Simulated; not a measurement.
**In4Se4 sheet: levels of theory**

Aim: for In4Se4 sheet, compare levels of theory; the runs are relaxing the atoms and single point.

Computed with an electronic-structure code (DFT LDA, scalar-relativistic, plane waves, PAW, and further levels as typed in the inputs, unless a step's input says otherwise).

**1. The structure to begin with**

Symmetry: Cm, No. 8, monoclinic system. Conventional cell: a = 6.997 Å, b = 4.000 Å, c = 31.700 Å, α = 90.00°, β = 90.00°, γ = 90.00°. Se (site symmetry m) has 3 In at 2.65 to 2.67 Å as nearest neighbours. In (site symmetry m) has 3 Se at 2.65 to 2.67 Å and 1 In at 2.79 Å as nearest neighbours.

As a file:

```
CELL_PARAMETERS angstrom
4.00000 0.00000 0.00000
-2.00000 3.49874 0.00000
0.00000 0.00000 31.70000
ATOMIC_POSITIONS crystal
Se 0.33333 0.66667 0.28391
In 0.00000 0.00000 0.32476
In 0.00000 0.00000 0.41278
Se 0.33333 0.66667 0.45363
Se 0.00000 0.00000 0.54637
In 0.66667 0.33333 0.58722
In 0.66667 0.33333 0.67524
Se 0.00000 0.00000 0.71609
```

**2. Relaxing the atoms: In4Se4 sheet, no spin**

File input.yaml:

```yaml
crystal:
  lattice:
    - [4.0, 0.0, 0.0]
    - [-2.0, 3.4987426313, 0.0]
    - [0.0, 0.0, 31.7]
  atoms:
    - { symbol: Se, position: [0.3333333333, 0.6666666667, 0.2839116719] }
    - { symbol: In, position: [0.0, 0.0, 0.3247634069] }
    - { symbol: In, position: [0.0, 0.0, 0.4127760252] }
    - { symbol: Se, position: [0.3333333333, 0.6666666667, 0.4536277603] }
    - { symbol: Se, position: [0.0, 0.0, 0.5463722397] }
    - { symbol: In, position: [0.6666666667, 0.3333333333, 0.5872239748] }
    - { symbol: In, position: [0.6666666667, 0.3333333333, 0.6752365931] }
    - { symbol: Se, position: [0.0, 0.0, 0.7160883281] }
  periodic: [true, true, false]
scf:
  occupations: { method: gaussian, width: 0.02 }
  n_extra_bands: 6
output:
  forces: true
  stress: false
  write_density: true
  write_potential: true
  elf: true
  volumetric_format: npy
kpoints:
  mp_grid: { grid: [10, 10, 1] }
hamiltonian:
  xc: lda
relax:
  f_tol: 0.004
  max_steps: 100
```

Launch:

```bash
$ dft run input.yaml --threads 8 --pin off --max-ram 24576MiB --backend cpu --events-out ev --progress --plain --runs-dir out
```

What it wrote:

```text
Warning: crystal.periodic: the lattice vector that does not repeat stood 0.000° off the slab's normal, 31.700 Å along it as the deck builds it. The run solves the slab on a vector along the normal, 51.200 Å long, with every atom where it was (on the deck's vector they left 18.00 Å outside them, and the widest stretch free of ions among them is 2.94 Å). A fractional position that the run reports is one of the run's cell, which starts as this one, and not of the deck's: it goes into a deck with that cell's vectors. The slab on that cell runs as it stands in a deck that lists each atom with its symbol and moment, types crystal.periodic and leaves out crystal.checkpoint, crystal.saddle_side, crystal.structure_sha256, crystal.space_group, crystal.setting, crystal.reduce_to_primitive, crystal.supercell, crystal.defects and each atom's wyckoff. Where those keys changed the vectors of the plane, lay the indices of each lattice_plane and lattice_line anew on these rows. Along the normal they count this vector already. An outside_sphere can name other atoms there (type this run's as sites). In the order of the run's atom list the slab is: crystal.lattice: [[4.0, 0.0, 0.0], [-2.0, 3.4987426313, 0.0], [0.0, -0.0, 51.20000000308]]; position: [0.3333333333, 0.6666666667, 0.1757812499743866]; position: [0.0, 0.0, 0.20107421871309944]; position: [0.0, 0.0, 0.25556640621196985]; position: [0.3333333333, 0.6666666667, 0.2808593750125968]; position: [0.0, 0.0, 0.3382812499501581]; position: [0.6666666667, 0.3333333333, 0.363574218750785]; position: [0.6666666667, 0.3333333333, 0.41806640624965535]; position: [0.0, 0.0, 0.44335937498836825];
Warning: RAYON_NUM_THREADS=8 ignored (pool sized by the plan → 8); use --threads N
crystal.periodic: the lattice vector that does not repeat stood 0.000° off the slab's normal, 31.700 Å along it as the deck builds it. The run solves the slab on a vector along the normal, 51.200 Å long, with every atom where it was (on the deck's vector they left 18.00 Å outside them, and the widest stretch free of ions among them is 2.94 Å). A fractional position that the run reports is one of the run's cell, which starts as this one, and not of the deck's: it goes into a deck with that cell's vectors. The slab on that cell runs as it stands in a deck that lists each atom with its symbol and moment, types crystal.periodic and leaves out crystal.checkpoint, crystal.saddle_side, crystal.structure_sha256, crystal.space_group, crystal.setting, crystal.reduce_to_primitive, crystal.supercell, crystal.defects and each atom's wyckoff. Where those keys changed the vectors of the plane, lay the indices of each lattice_plane and lattice_line anew on these rows. Along the normal they count this vector already. An outside_sphere can name other atoms there (type this run's as sites). In the order of the run's atom list the slab is: crystal.lattice: [[4.0, 0.0, 0.0], [-2.0, 3.4987426313, 0.0], [0.0, -0.0, 51.20000000308]]; position: [0.3333333333, 0.6666666667, 0.1757812499743866]; position: [0.0, 0.0, 0.20107421871309944]; position: [0.0, 0.0, 0.25556640621196985]; position: [0.3333333333, 0.6666666667, 0.2808593750125968]; position: [0.0, 0.0, 0.3382812499501581]; position: [0.6666666667, 0.3333333333, 0.363574218750785]; position: [0.6666666667, 0.3333333333, 0.41806640624965535]; position: [0.0, 0.0, 0.44335937498836825];
scf.n_extra_bands = 6 over 58 filled bands (N_el = 116.0): the run solves 64 bands
Engine: dft, aarch64-unknown-linux-gnu
Pseudopotentials: kind: paw
Pseudopotential: Se, paw, valence charge 16, recommended cutoff 420 eV (normal), Se.paw
Pseudopotential: In, paw, valence charge 13, recommended cutoff 420 eV (normal), In.paw
Functional definition: SPW92
  exchange = slater_x
  correlation = pw_c
Crystal: 8 atoms, lattice volume = 716.542 Å³
Basis set: ecut = 420 eV, 14079 PW (Γ)
Bands: 64, of which v1, the nominal top of the filled ones, is band 58 counted from 1 (57 counted from 0)
Symmetry: 2 space group operations
Space group: Cm (ITA 8), of the structure as read, at distance tolerance 8.9e-5 Å
k-points: 31 of 100 (time reversal used)
Non-local potential: Se, projectors of the file, l = 0: 2, l = 1: 2, l = 2: 3, l = 3: 1
Non-local potential: In, projectors of the file, l = 0: 2, l = 1: 2, l = 2: 2, l = 3: 2
PAW form: soft (Blöchl's): semilocal exchange-correlation on the pseudo side does not see the compensation charge
PAW frozen core: Se, regenerated for the run's functional, and the local potential with it (the file was generated under x = pbe(κ = 0.804, μ = 0.2195149727645171), c = pbe(β = 0.06672455060314922))
PAW frozen core: In, regenerated for the run's functional, and the local potential with it (the file was generated under x = pbe(κ = 0.804, μ = 0.2195149727645171), c = pbe(β = 0.06672455060314922))
PAW one-centre angular grid: Se, 590 points (default); XC on 64 Gauss nodes
PAW one-centre angular grid: In, 590 points (default); XC on 64 Gauss nodes
Initial density: superposition of atomic densities (neutral atoms: chi_scale 0, normalization atom), corrected by the library's trained network
Initial wavefunctions: pseudopotential atomic-orbital guess
Functional: x = slater, c = lda
SCF iter   1: F=—  HF=-43365.317115 eV  |F-HF|=—  |Δ(HF+E_count)|=         —  Δρ=3.97e-3  dr2=2.21e-1  ethr=1.77e-3  ⟨swp⟩=10.1  Hψ=9897  notcnv=0
preconditioner: auto → Resta (q_TF=auto, 2.014 Å⁻¹)  ε∞=1.9  [insulator: Δε(μ)=0.896 eV  Ē_g=12.543 eV  σ=0.020 eV  W_gap=1.00  n_scr=122 (ndim 8)  ℏωp=12.1 eV  f_vac=0.668  D(μ)=0.00/eV (n_scr^D=0)  ε∞_Penn≈1.9  vacuum switching on, ρ_ref=1.1e-2 e/Å³]
SCF iter   2: F=—  HF=-43365.307469 eV  |F-HF|=—  |Δ(HF+E_count)|=   9.65e-3  Δρ=2.32e-3  dr2=3.24e-1  ethr=1.90e-4  ⟨swp⟩=4.0  Hψ=4182  notcnv=0  defer=60
SCF iter   3: F=—  HF=-43365.278584 eV  |F-HF|=—  |Δ(HF+E_count)|=   2.89e-2  Δρ=1.41e-3  dr2=4.86e-2  ethr=1.90e-4  ⟨swp⟩=2.9  Hψ=2411  notcnv=0  defer=60
SCF iter   4: F=—  HF=-43365.273960 eV  |F-HF|=—  |Δ(HF+E_count)|=   4.62e-3  Δρ=6.87e-4  dr2=3.26e-3  ethr=4.19e-5  ⟨swp⟩=2.7  Hψ=2865  notcnv=0  defer=60
SCF iter   5: F=—  HF=-43365.273596 eV  |F-HF|=—  |Δ(HF+E_count)|=   3.64e-4  Δρ=2.40e-4  dr2=6.03e-4  ethr=2.81e-6  ⟨swp⟩=2.2  Hψ=3231  notcnv=0  defer=60
SCF iter   6: F=—  HF=-43365.273674 eV  |F-HF|=—  |Δ(HF+E_count)|=   7.85e-5  Δρ=1.40e-4  dr2=1.44e-3  ethr=5.20e-7  ⟨swp⟩=2.7  Hψ=2768  notcnv=0  defer=60  recentre
SCF iter   7: F=—  HF=-43365.273566 eV  |F-HF|=—  |Δ(HF+E_count)|=   1.08e-4  Δρ=1.05e-4  dr2=1.30e-4  ethr=5.20e-7  ⟨swp⟩=2.2  Hψ=2270  notcnv=0  defer=60
SCF iter   8: F=—  HF=-43365.273593 eV  |F-HF|=—  |Δ(HF+E_count)|=   2.68e-5  Δρ=3.08e-5  dr2=1.00e-5  ethr=1.12e-7  ⟨swp⟩=2.3  Hψ=2965  notcnv=0  defer=60
SCF iter   9: F=—  HF=-43365.273592 eV  |F-HF|=—  |Δ(HF+E_count)|=   5.52e-7  Δρ=7.91e-6  dr2=8.75e-7  ethr=8.63e-9  ⟨swp⟩=3.0  Hψ=3493  notcnv=0  defer=60
SCF iter  10: F=-43365.273592 eV  HF=-43365.273593 eV  |F-HF|=1.68e-7  |Δ(HF+E_count)|=   9.52e-8  Δρ=5.33e-6  dr2=2.46e-7  ethr=3.45e-10  ⟨swp⟩=13.4  Hψ=20801  notcnv=0
SCF 1 converged in 10 iterations: F = -43365.273592 eV  dr2 = 2.46e-7
  Residual-converged pass: ⟨swp⟩=1.0  Hψ=2108  notcnv=0  max |occ|·‖R‖ = 7.0e-9 eV (tolerance 1.0e-8 eV)  dr2=2.46e-7  dr2_onsite=2.36e-8  max |Δocc| = 8.5e-231
relax step   1: F+E_penalty+E_count = -43365.27359234 eV  Δ(F+E_penalty+E_count) = +0.000e0 eV  max|allowed force component| = 3.906e-1 eV/Å  Δτ_max = 0.0000 Å  (10 SCF iters, dr2 threshold 4.00e-7 eV, accepted)
[... 14 lines left out ...]
relax step   2: F+E_penalty+E_count = -43365.26140103 eV  Δ(F+E_penalty+E_count) = +1.219e-2 eV  max|allowed force component| = 4.003e-1 eV/Å  Δτ_max = 0.1929 Å  (8 SCF iters, dr2 threshold 9.54e-6 eV, rejected (line search))
[... 11 lines left out ...]
relax step   3: F+E_penalty+E_count = -43365.32404849 eV  Δ(F+E_penalty+E_count) = -5.046e-2 eV  max|allowed force component| = 3.751e-2 eV/Å  Δτ_max = 0.0937 Å  (9 SCF iters, dr2 threshold 1.00e-7 eV, accepted)
[... 12 lines left out ...]
relax step   4: F+E_penalty+E_count = -43365.33270679 eV  Δ(F+E_penalty+E_count) = -8.658e-3 eV  max|allowed force component| = 2.132e-2 eV/Å  Δτ_max = 0.0974 Å  (10 SCF iters, dr2 threshold 8.79e-8 eV, accepted)
[... 11 lines left out ...]
relax step   5: F+E_penalty+E_count = -43365.33322251 eV  Δ(F+E_penalty+E_count) = -5.157e-4 eV  max|allowed force component| = 6.688e-3 eV/Å  Δτ_max = 0.0367 Å  (9 SCF iters, dr2 threshold 2.84e-8 eV, accepted)
[... 10 lines left out ...]
relax step   6: F+E_penalty+E_count = -43365.33328103 eV  Δ(F+E_penalty+E_count) = -5.851e-5 eV  max|allowed force component| = 1.421e-3 eV/Å  Δτ_max = 0.0086 Å  (8 SCF iters, accepted)
NSCF: frozen V_eff on 31 k-points
the band table was solved once a step of the walk had ended and its energy, with any forces and stress, was formed, with the checks that follow a solve (10870 applications of the Hamiltonian). They found nothing against the state; the energy, forces and stress were not computed again (output.eigenvalues in the input reference)
WARN: The output density's exchange-correlation potential varies sharply where the density is thin. Do not read a vacuum level from v_tot or v_xc, or from such a field of the output density. On a cell that repeats whose density bears no net charge and no dipole along the vacuum's axis use v_es (v_loc + v_h of the components); under efield.dipole_correction with no amplitude use v_es + v_field, which holds any external_charges[].barrier, or the levels of the report's work_function block, which leave it out; under a non-zero efield.amplitude the vacuum is tilted and has no level; on a cell that repeats and bears such a dipole with no correction it is tilted too, and efield.dipole_correction with no amplitude gives each side of its ramp a level where efield: is served; in a cell that repeats whose density bears a net charge (total_charge, or a fill off its count) it is curved and has none; of a slab under crystal.periodic whose density bears no net charge use v_es, which has a level on each side, short of where the two are joined; of another it falls or rises all the way out and has none; of a slab beside external_charges read slab_vacuum_level instead, which it has where they leave it neutral. The grid or the basis barely resolves most such structure, and the values can differ between equally converged runs; as a rule a tighter scf.convergence.dr2_threshold does not remove it. Where the density itself ripples (under the LDA too) a higher basis.ecutwfc lessens it. The files hold the spikes' plane waves up to the density's cutoff. Files: v_tot_of_output_density and the like, and their columns of v_z.tsv (output.write_potential); v_xc_of_output_density and the like, and their columns of v_comp_z.tsv (output.write_potential_components). Measured: with its Gaussian average of σ = 0.25 Å subtracted twice, the exchange-correlation potential is over 0.1 eV at 83 of the grid points where the equally averaged density (valence and model cores) is under 1e-3 e/Å³, and 0.201 eV at the most among them, at an averaged density of 9.9e-6 e/Å³. The input density's (outcome.potential() and, of a run that writes arrays, v_tot and v_xc) is over 0.1 eV, so measured, at 83 points of its own thin density, 0.200 eV at the most. See output.write_potential in the manual, Limitations
SCF converged after 8 iterations
Free energy (F): -43365.333281 eV
Harris-Foulkes:  -43365.333281 eV  (|F-HF|=2.44e-9)
Internal energy: -43365.333281 eV  (E = F + TS)
E sigma→0 (E₀):  -43365.333281 eV
Fermi energy:    -5.319339 eV
--- Per-component energies (eV) ---
  E_band       = -3306.602783
  E_kinetic    = 1451.820286
  E_local      = -669581.384153  (includes V_loc(G=0)·N_el)
  E_nonlocal   = -875.740811
  E_hartree    = 333428.168125
  E_xc         = -1267.518821
  E_vxc        = -797.112355  (∫ρ·V_xc dr)
  E_paw        = -23370.260476  (= ΣΔE_a)
  E_vpaw       = -360.526938  (= ΣTr[D̂ρ^β])
  E_aug_tail   = -0.002330  (compensation charges beyond the density's cutoff)
  E_ewald      = 316839.577305
  E_core_change = 10.007595  (= ΣΔE_core)
  E_smearing   = -0.000000  (= −TS)
  E_closure    = -0.000000  (closes the sum)
  Σ components = -43365.333281   (vs F -43365.333281, Δ=0.00e0)
--- Forces (eV/Å), atoms counted from 1 ---
  atom   1  Se     0.00000000     0.00139061    -0.00053949
  atom   2  In     0.00000000    -0.00142108    -0.00069757
  atom   3  In     0.00000000    -0.00104070     0.00055719
  atom   4  Se     0.00000000     0.00055454     0.00102325
  atom   5  Se     0.00000000     0.00022412    -0.00114624
  atom   6  In     0.00000000     0.00025164    -0.00064118
  atom   7  In     0.00000000    -0.00102335     0.00080661
  atom   8  Se     0.00000000     0.00106577     0.00019359
  max |Σ_I F_I| component: 4.44e-4 eV/Å
--- Band table (eV; the first three rows and the last of 31) ---
  k-point 0: bands = ["-53.1094", "-53.1093", "-53.1087", "-53.1086", "-53.0781", "-53.0771", "-53.0756", "-53.0747", "-53.0727", "-53.0725", "-53.0705", "-53.0704", "-53.0652", "-53.0638", "-53.0334", "-53.0317", "-53.0310", "-53.0294", "-53.0175", "-53.0160", "-20.2240", "-20.2195", "-20.0000", "-19.9979", "-19.9947", "-19.9927", "-19.8971", "-19.8940", "-19.8918", "-19.8906", "-19.8894", "-19.8887", "-19.8852", "-19.8840", "-19.7168", "-19.7032", "-19.6923", "-19.6915", "-19.6868", "-19.6860", "-19.0758", "-18.8421", "-18.7623", "-18.5960", "-11.7750", "-11.5427", "-9.4987", "-8.9546", "-6.9323", "-6.8629", "-6.7519", "-6.7218", "-6.6918", "-6.6623", "-6.6357", "-6.6236", "-6.5726", "-5.8041", "-4.9377", "-4.1389", "-3.5323", "-3.4735", "-1.3476", "-1.2861"]
[... 3 lines left out ...]
--- Relaxed structure (6 steps of the walk, 5 accepted, 0 SCFs on fresh bases) ---
  F+E_penalty+E_count = -43365.33328103 eV   max|allowed force component| = 1.421e-3 eV/Å
  cell:  # Å, volume = 716.5425 Å³
    - [4.0, 0.0, 0.0]
    - [-2.0, 3.4987426313, 0.0]
    - [0.0, -0.0, 51.20000000308]
  atoms:
    - { symbol: Se, position: [0.33108336811542194, 0.662166736230844, 0.18005172028480862] }
    - { symbol: In, position: [-0.0010402595518854277, -0.0020805191037708555, 0.20419187405695827] }
    - { symbol: In, position: [-0.0008880852643644186, -0.0017761705287288373, 0.2577696581854502] }
    - { symbol: Se, position: [0.33118178041068025, 0.6623635608213606, 0.2820029879062254] }
    - { symbol: Se, position: [0.0010107911425909356, 0.0020215822851818712, 0.3371542288927456] }
    - { symbol: In, position: [0.6688871599333683, 0.3377743198667366, 0.36136974553381873] }
    - { symbol: In, position: [0.6688171206394382, 0.3376342412788763, 0.4149398456315321] }
    - { symbol: Se, position: [0.0009481245747501678, 0.0018962491495003355, 0.4390824393594807] }
```

Run time: 2.7 min. Hardware: 8 threads of Arm Neoverse V1, shared host; peak memory 2.9 GiB.

Relaxation path:

| step | E - E(step 1) (eV/cell) | largest force component (eV/Å) |
| --- | --- | --- |
| 1 | 0.0000 | 0.3906 |
| 2 | 0.0122 | 0.4003 |
| 3 | -0.0505 | 0.0375 |
| 4 | -0.0591 | 0.0213 |
| 5 | -0.0596 | 0.0067 |
| 6 | -0.0597 | 0.0014 |

Step 1 is the start. Step 2 was tried and not accepted.

The maps below are laid out on this run's own conventional cell (a, b, c = 6.997, 4.000, 51.200 Å).

Density in a lattice plane of the grid's cell (edges 7.00 and 51.20 Å, at 0.000 of the third edge), which holds Se and In.

Ten even steps from ' ' (0.00 e/Å³) to '@' (10.76 e/Å³):
```
            
            
            
            
            
            
            
            
            
            
--          
        ..  
..      --  
            
**          
@@          
            
            
            
            
```
Columns run along the first of these edges and rows up along the second, over one cell in 6 and 20 even steps from the bottom left corner. Atoms in the plane (fractional): Se at (0.33, 0.18), In at (1.00, 0.20), In at (1.00, 0.26), Se at (0.33, 0.28), Se at (0.00, 0.34), In at (0.67, 0.36), In at (0.67, 0.41), Se at (0.00, 0.44).

ELF in the same plane.

Ten even steps from ' ' (0.00) to '@' (0.87):
```
            
            
            
            
            
            
            
            
            
            
%%##      %%
..    --::--
##**  ::..++
  ==@@++    
  ::--..  ::
  ::##==  ::
  ==@@==    
            
            
            
```
Columns run along the first of these edges and rows up along the second, over one cell in 6 and 20 even steps from the bottom left corner. Atoms in the plane (fractional): Se at (0.33, 0.18), In at (1.00, 0.20), In at (1.00, 0.26), Se at (0.33, 0.28), Se at (0.00, 0.34), In at (0.67, 0.36), In at (0.67, 0.41), Se at (0.00, 0.44).

Both are smooth fields of the valence electrons: close to the nuclei they are not physical.

Outside the cores ELF peaks at 0.88 beside Se, off the lines to its neighbours, 1.0 Å from Se; 0.81 on the Se–In line, 0.9 Å from Se; 0.80 in the shell around Se, 0.8 Å from Se.

**3. Single point**

It takes the final geometry of step 2.

File input.yaml:

```yaml
crystal:
  lattice:
    - [4.0, 0.0, 0.0]
    - [-2.0, 3.4987426313, 0.0]
    - [0.0, 0.0, 51.2000000031]
  atoms:
    - { symbol: Se, position: [0.3310833681, 0.6621667362, 0.1800517203] }
    - { symbol: In, position: [-0.0010402596, -0.0020805191, 0.2041918741] }
    - { symbol: In, position: [-0.0008880853, -0.0017761705, 0.2577696582] }
    - { symbol: Se, position: [0.3311817804, 0.6623635608, 0.2820029879] }
    - { symbol: Se, position: [0.0010107911, 0.0020215823, 0.3371542289] }
    - { symbol: In, position: [0.6688871599, 0.3377743199, 0.3613697455] }
    - { symbol: In, position: [0.6688171206, 0.3376342413, 0.4149398456] }
    - { symbol: Se, position: [0.0009481246, 0.0018962491, 0.4390824394] }
  periodic: [true, true, false]
scf:
  occupations: { method: gaussian, width: 0.01 }
  n_extra_bands: 6
output:
  eigenvalues: true
  eigenstates: { kpoints: [[0.0, 0.0, 0.0]], top_band: c3, e_range: [-3, 4] }
kpoints:
  mp_grid: { grid: [10, 10, 1] }
hamiltonian:
  xc: lda
```

Launch:

```bash
$ dft run input.yaml --threads 8 --pin off --max-ram 24576MiB --backend cpu --events-out ev --progress --plain --runs-dir out
```

What it wrote, shortened:

```text
Warning: RAYON_NUM_THREADS=8 ignored (pool sized by the plan → 8); use --threads N
scf.n_extra_bands = 6 over 58 filled bands (N_el = 116.0): the run solves 64 bands
[...]
[... 4 set-up lines as earlier in the session ...]
[...]
Crystal: 8 atoms, lattice volume = 716.542 Å³
Basis set: ecut = 420 eV, 14079 PW (Γ)
Bands: 64, of which v1, the nominal top of the filled ones, is band 58 counted from 1 (57 counted from 0)
[... 2 set-up lines as earlier in the session ...]
k-points: 31 of 100 (time reversal used)
[...]
SCF iter   1: F=—  HF=-43365.374959 eV  |F-HF|=—  |Δ(HF+E_count)|=         —  Δρ=3.97e-3  dr2=1.89e-1  ethr=1.77e-3  ⟨swp⟩=10.7  Hψ=10130  notcnv=0
[...]
SCF iter  11: F=-43365.333281 eV  HF=-43365.333281 eV  |F-HF|=4.02e-8  |Δ(HF+E_count)|=   4.09e-8  Δρ=1.15e-6  dr2=4.70e-8  ethr=8.62e-11  ⟨swp⟩=13.3  Hψ=7463  notcnv=0
[...]
NSCF: frozen V_eff on 1 k-points
SCF converged after 11 iterations
Free energy (F): -43365.333281 eV
[...]
E sigma→0 (E₀):  -43365.333281 eV
Fermi energy:    -5.319521 eV
[...]
--- Band table (eV; the first three rows and the last of 31) ---
[...]
```

Wall time 31 s (8 threads of Arm Neoverse V1, shared host); peak memory 2.6 GiB.

[end of part 1 of 2]
